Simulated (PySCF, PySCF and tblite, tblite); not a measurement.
# C₄H₅BrN₂O: a path driven as rotation about a bond, and NMR exchange, part 2 of 2

PySCF and tblite. Atoms count from 0. The steps go on from the part before.

## Step 8: Shieldings, saddle of leg 1: CAM-B3LYP/pcSseg-1

Job settings and geometry (Å):

```
{"job": {"kind": "nmr", "xc": "CAM-B3LYP", "basis": "pcSseg-1", "pop": false}, "charge": 0, "multiplicity": 1}
C     -1.817533     0.057250     0.491521
N     -0.900441    -0.565786    -0.453425
C      0.454311    -0.262565    -0.269228
C      1.475359    -1.163490    -0.125375
O      2.636329    -0.529315     0.052908
N      2.426962     0.800949     0.042435
C      1.149034     0.985897    -0.148553
Br     0.466874     2.717658    -0.271830
H     -1.912496     1.142862     0.381792
H     -1.475814    -0.166155     1.501518
H     -2.797357    -0.395147     0.348912
H     -1.195102    -0.388194    -1.408368
H      1.489876    -2.233965    -0.142309
```

The program printed:

```text
coarse grid: 55832 points
cycle   1  E = -2913.8283228824  dE =  5.177e-01  |g| = 8.771e-01  |ddm| = 3.655e+00
cycle   2  E = -2913.8110360581  dE =  1.729e-02  |g| = 7.465e-01  |ddm| = 9.901e-01
cycle   3  E = -2913.8864861669  dE = -7.545e-02  |g| = 2.819e-01  |ddm| = 6.617e-01
cycle   4  E = -2913.9013426670  dE = -1.486e-02  |g| = 6.083e-02  |ddm| = 2.063e-01
cycle   5  E = -2913.9019023744  dE = -5.597e-04  |g| = 1.456e-02  |ddm| = 5.414e-02
cycle   6  E = -2913.9019479115  dE = -4.554e-05  |g| = 5.205e-03  |ddm| = 1.619e-02
cycle   7  E = -2913.9019532199  dE = -5.308e-06  |g| = 9.173e-04  |ddm| = 5.972e-03
final grid: 117960 points
cycle   8  E = -2913.9019432519  dE = -1.313e-07  |g| = 8.745e-04  |ddm| = 2.134e-03
cycle   9  E = -2913.9019431009  dE =  1.509e-07  |g| = 1.292e-03  |ddm| = 1.600e-03
cycle  10  E = -2913.9019434263  dE = -3.253e-07  |g| = 1.213e-04  |ddm| = 9.499e-04
cycle  11  E = -2913.9019434291  dE = -2.884e-09  |g| = 6.111e-05  |ddm| = 1.225e-04
cycle  12  E = -2913.9019434302  dE = -1.061e-09  |g| = 2.504e-05  |ddm| = 9.426e-05
cycle  13  E = -2913.9019434303  dE = -1.437e-10  |g| = 5.343e-06  |ddm| = 3.182e-05
converged SCF energy = -2913.9019434303

GIAO shielding tensors (ppm)
atom      isotropic    diamagn.    paramagn.     s11        s22        s33       span
  0 C      147.279     243.561     -96.281    128.365    131.086    182.388     54.023
  1 N      241.950     320.095     -78.145    187.732    241.476    296.641    108.909
  2 C       41.791     249.069    -207.278    -29.014     44.803    109.583    138.597
  3 C       14.165     252.551    -238.386    -74.701     14.077    103.120    177.820
  4 O      -55.833     398.469    -454.302   -197.258   -156.850    186.609    383.867
  5 N     -158.230     320.316    -478.546   -395.196   -139.010     59.515    454.710
  6 C       18.138     249.717    -231.579    -88.244     50.703     91.955    180.199
  7 Br    2146.030    3120.740    -974.710   1578.514   1970.869   2888.706   1310.192
  8 H       27.984      29.057      -1.073     21.022     30.526     32.404     11.382
  9 H       29.425      29.215       0.210     26.155     27.121     34.999      8.844
 10 H       28.854      27.976       0.878     23.931     26.747     35.885     11.954
 11 H       30.306      32.129      -1.823     22.755     27.823     40.339     17.584
 12 H       23.311      30.180      -6.869     21.647     22.385     25.902      4.255
```

Wall time 59 s (1 thread of Intel Xeon Platinum 8259CL at 2.50GHz, shared host); peak memory 1.1 GiB.

In short: HOMO -8.48 eV, LUMO 0.51 eV; dipole 3.19 D.

## Step 9: Shieldings, end: CAM-B3LYP/pcSseg-1

Job settings and geometry (Å):

```
{"job": {"kind": "nmr", "xc": "CAM-B3LYP", "basis": "pcSseg-1", "pop": false}, "charge": 0, "multiplicity": 1}
C     -1.893877     0.289214     0.213161
N     -0.824632    -0.684639     0.136191
C      0.478905    -0.308945    -0.054398
C      1.507871    -1.086538    -0.534165
O      2.668201    -0.405808    -0.493871
N      2.442063     0.818470    -0.004426
C      1.165287     0.904684     0.264824
Br     0.520299     2.507112     0.975594
H     -1.918469     0.964245    -0.649658
H     -1.786922     0.884453     1.118683
H     -2.838447    -0.246615     0.266089
H     -1.062763    -1.524703    -0.370522
H      1.540142    -2.091280    -0.901056
```

The program printed:

```text
coarse grid: 55832 points
cycle   1  E = -2913.8275280490  dE =  5.657e-01  |g| = 8.715e-01  |ddm| = 3.679e+00
cycle   2  E = -2913.8054094916  dE =  2.212e-02  |g| = 7.603e-01  |ddm| = 9.619e-01
cycle   3  E = -2913.8843350977  dE = -7.893e-02  |g| = 2.895e-01  |ddm| = 6.653e-01
cycle   4  E = -2913.8999983026  dE = -1.566e-02  |g| = 5.879e-02  |ddm| = 2.100e-01
cycle   5  E = -2913.9004925068  dE = -4.942e-04  |g| = 1.675e-02  |ddm| = 5.242e-02
cycle   6  E = -2913.9005503807  dE = -5.787e-05  |g| = 5.625e-03  |ddm| = 1.600e-02
cycle   7  E = -2913.9005568039  dE = -6.423e-06  |g| = 1.639e-03  |ddm| = 6.352e-03
final grid: 117960 points
cycle   8  E = -2913.9005517833  dE =  2.073e-07  |g| = 2.051e-03  |ddm| = 3.709e-03
cycle   9  E = -2913.9005505485  dE =  1.235e-06  |g| = 3.271e-03  |ddm| = 4.077e-03
cycle  10  E = -2913.9005527346  dE = -2.186e-06  |g| = 1.288e-04  |ddm| = 2.463e-03
cycle  11  E = -2913.9005527384  dE = -3.799e-09  |g| = 6.970e-05  |ddm| = 1.467e-04
cycle  12  E = -2913.9005527399  dE = -1.532e-09  |g| = 2.739e-05  |ddm| = 1.358e-04
cycle  13  E = -2913.9005527400  dE = -1.555e-10  |g| = 7.245e-06  |ddm| = 2.847e-05
converged SCF energy = -2913.9005527400

GIAO shielding tensors (ppm)
atom      isotropic    diamagn.    paramagn.     s11        s22        s33       span
  0 C      150.669     242.847     -92.178    131.931    143.810    176.265     44.335
  1 N      221.856     322.255    -100.399    192.763    200.671    272.134     79.371
  2 C       41.360     250.676    -209.316    -28.212     29.278    123.014    151.226
  3 C       32.896     252.182    -219.287    -38.993     36.684    100.995    139.988
  4 O      -49.831     398.945    -448.777   -206.945   -121.425    178.876    385.822
  5 N     -161.378     319.176    -480.554   -399.819   -148.551     64.236    464.055
  6 C       31.680     245.619    -213.939    -70.674     72.587     93.127    163.801
  7 Br    2134.417    3120.880    -986.464   1599.750   1903.361   2900.139   1300.389
  8 H       28.822      28.772       0.050     25.354     26.936     34.175      8.821
  9 H       27.706      28.675      -0.969     21.961     29.169     31.986     10.025
 10 H       29.000      27.856       1.143     24.393     27.259     35.347     10.954
 11 H       29.543      33.581      -4.038     18.904     30.290     39.434     20.530
 12 H       23.671      30.738      -7.067     21.736     23.006     26.273      4.537
```

Wall time 58 s (1 thread of Intel Xeon Platinum 8259CL at 2.50GHz, shared host); peak memory 0.97 GiB.

In short: HOMO -7.52 eV, LUMO 0.65 eV; dipole 4.52 D.

## Step 10: Single-point energy: CAM-B3LYP/pcSseg-1

Job settings and geometry (Å):

```
{"job": {"kind": "sp", "xc": "CAM-B3LYP", "basis": "pcSseg-1", "pop": false}, "charge": 0, "multiplicity": 1}
C     -1.218966    -1.353214    -1.586589
N     -0.888429    -0.574726    -0.403281
C      0.485627    -0.364223    -0.214481
C      1.541389    -1.215163    -0.018406
O      2.677962    -0.518672     0.083521
N      2.415410     0.797911    -0.041659
C      1.128299     0.911233    -0.221686
Br     0.305655     2.558349    -0.445624
H     -0.827074    -2.378811    -1.565299
H     -0.814343    -0.843735    -2.460495
H     -2.302513    -1.389416    -1.677023
H     -1.313841    -0.981767     0.423893
H      1.615332    -2.281322     0.066448
```

The program printed:

```text
coarse grid: 55832 points
cycle   1  E = -2913.8281264203  dE =  5.229e-01  |g| = 8.710e-01  |ddm| = 3.662e+00
cycle   2  E = -2913.8191902579  dE =  8.936e-03  |g| = 7.146e-01  |ddm| = 1.015e+00
cycle   3  E = -2913.8859705763  dE = -6.678e-02  |g| = 2.759e-01  |ddm| = 6.299e-01
cycle   4  E = -2913.8999304563  dE = -1.396e-02  |g| = 6.154e-02  |ddm| = 2.021e-01
cycle   5  E = -2913.9005265320  dE = -5.961e-04  |g| = 1.550e-02  |ddm| = 5.723e-02
cycle   6  E = -2913.9005783644  dE = -5.183e-05  |g| = 5.034e-03  |ddm| = 1.703e-02
cycle   7  E = -2913.9005835438  dE = -5.179e-06  |g| = 1.149e-03  |ddm| = 6.226e-03
final grid: 117960 points
cycle   8  E = -2913.9005605987  dE = -5.615e-08  |g| = 1.243e-03  |ddm| = 2.747e-03
cycle   9  E = -2913.9005602201  dE =  3.786e-07  |g| = 1.911e-03  |ddm| = 2.407e-03
cycle  10  E = -2913.9005609599  dE = -7.399e-07  |g| = 1.171e-04  |ddm| = 1.448e-03
cycle  11  E = -2913.9005609628  dE = -2.839e-09  |g| = 6.397e-05  |ddm| = 1.331e-04
cycle  12  E = -2913.9005609639  dE = -1.191e-09  |g| = 3.045e-05  |ddm| = 1.108e-04
cycle  13  E = -2913.9005609641  dE = -2.037e-10  |g| = 6.841e-06  |ddm| = 3.567e-05
converged SCF energy = -2913.9005609641
```

Run time: 25 s. Hardware: 1 thread of Intel Xeon Platinum 8259CL at 2.50GHz, shared host; peak memory 0.79 GiB.

Key values: HOMO -8.70 eV, LUMO 0.45 eV; dipole 4.33 D.

## Step 11: The path in numbers

Job settings and geometry (Å):

```
{"job": {"smiles": "CNc1conc1Br", "charge": 0, "mult": 1, "motion": "rotation", "what": "aryl amine", "atoms": [2, 1], "drives": [{"terms": [["t", [3, 2, 1, 0], 0.25], ["t", [3, 2, 1, 11], 0.25], ["t", [6, 2, 1, 0], 0.25], ["t", [6, 2, 1, 11], 0.25]], "by": 180, "n": 12}], "flip": [2, 1], "study": "path", "level": {"kind": "nmr", "xc": "CAM-B3LYP", "basis": "pcSseg-1"}, "fields": [80, 300, 900], "first": 3, "seed": 965, "kind": "path"}, "charge": 0, "multiplicity": 1}
C     -1.815669    -0.515138     0.486300
N     -0.936584     0.225654    -0.385720
C      0.414161     0.135202    -0.211068
C      1.190057    -0.794725     0.434743
O      2.497633    -0.505027     0.252949
N      2.613882     0.601282    -0.494468
C      1.403183     0.995859    -0.779165
Br     1.068505     2.522570    -1.796834
H     -1.738320    -0.202387     1.534707
H     -1.568652    -1.574519     0.420622
H     -2.840006    -0.374452     0.149557
H     -1.257313     1.147843    -0.647950
H      0.964735    -1.661676     1.018599
```

The program printed:

```text
stationary points (kcal/mol above the start)
  n  kind          group   xTB      DFT    lowest mode
  0  minimum      C1       0.00     0.00      93.6
  1  saddle       C1       7.67     3.58    -108.4
  2  saddle       C1       8.04     4.67    -115.6
  3  minimum      C1       2.39     4.48      68.5

GFN2-xTB energies: T/K, barrier G, reaction G (kcal/mol), k forward, k back (1/s)
 150.00     7.75     2.55       21.3   1.09e+05
 200.00     7.86     2.58   1.53e+04      1e+07
 250.00     8.00     2.61   8.08e+05   1.54e+08
 298.15     8.14     2.64   1.06e+07   9.15e+08
 350.00     8.31     2.68   7.68e+07   3.62e+09
 400.00     8.49     2.72   3.21e+08   9.79e+09
 500.00     8.87     2.80   2.39e+09   3.99e+10

CAM-B3LYP/pcSseg-1 + D3(BJ) energies: T/K, barrier G, reaction G (kcal/mol), k forward, k back (1/s)
 150.00     3.65     4.63   1.53e+07   8.52e+13
 200.00     3.77     4.66   3.39e+08    4.2e+13
 250.00     3.90     4.69   2.26e+09   2.86e+13
 298.15     4.05     4.73   7.82e+09   2.28e+13
 350.00     4.22     4.76   2.07e+10   1.95e+13
 400.00     4.40     4.80   4.19e+10   1.76e+13
 500.00     4.78     4.88   1.15e+11   1.56e+13
```

Barriers by level (kcal/mol; entropies in cal/(mol K)). Zero-point and thermal terms come from xTB in every row. ΔG‡ leaves symmetry out; the rate counts one path and all 2 saddles; effective ΔG‡, where given, is the barrier that would give that rate by Eyring's equation alone:

```csv
level,ΔE‡,with zero-point,ΔH‡,ΔS‡,ΔG‡ (298 K),ΔE of reaction,k at 298 K (1/s),effective ΔG‡
GFN2-xTB,7.67,7.54,7.00,-3.8,8.14,2.39,1.1e+07,7.87
CAM-B3LYP/pcSseg-1 + D3(BJ),3.58,3.45,2.91,-3.8,4.05,4.48,–,–
```

Where the barrier is not positive, the rates in the log have no meaning.

## Step 12: What came out

The summary covers parts 1 to 2.

```
                                   quantity                                                    value
                         barrier (GFN2-xTB)                                         ΔE‡ 7.7 kcal/mol
xTB's saddle at CAM-B3LYP/pcSseg-1 + D3(BJ)  3.6 kcal/mol from the start, 3.5 with zero-point energy
```

**Reading.** On the xTB geometries CAM-B3LYP/pcSseg-1 + D3(BJ) finds no proper saddle: the saddle lies below the end, so these points are not stationary on its surface. No rate or coalescence follows from it.
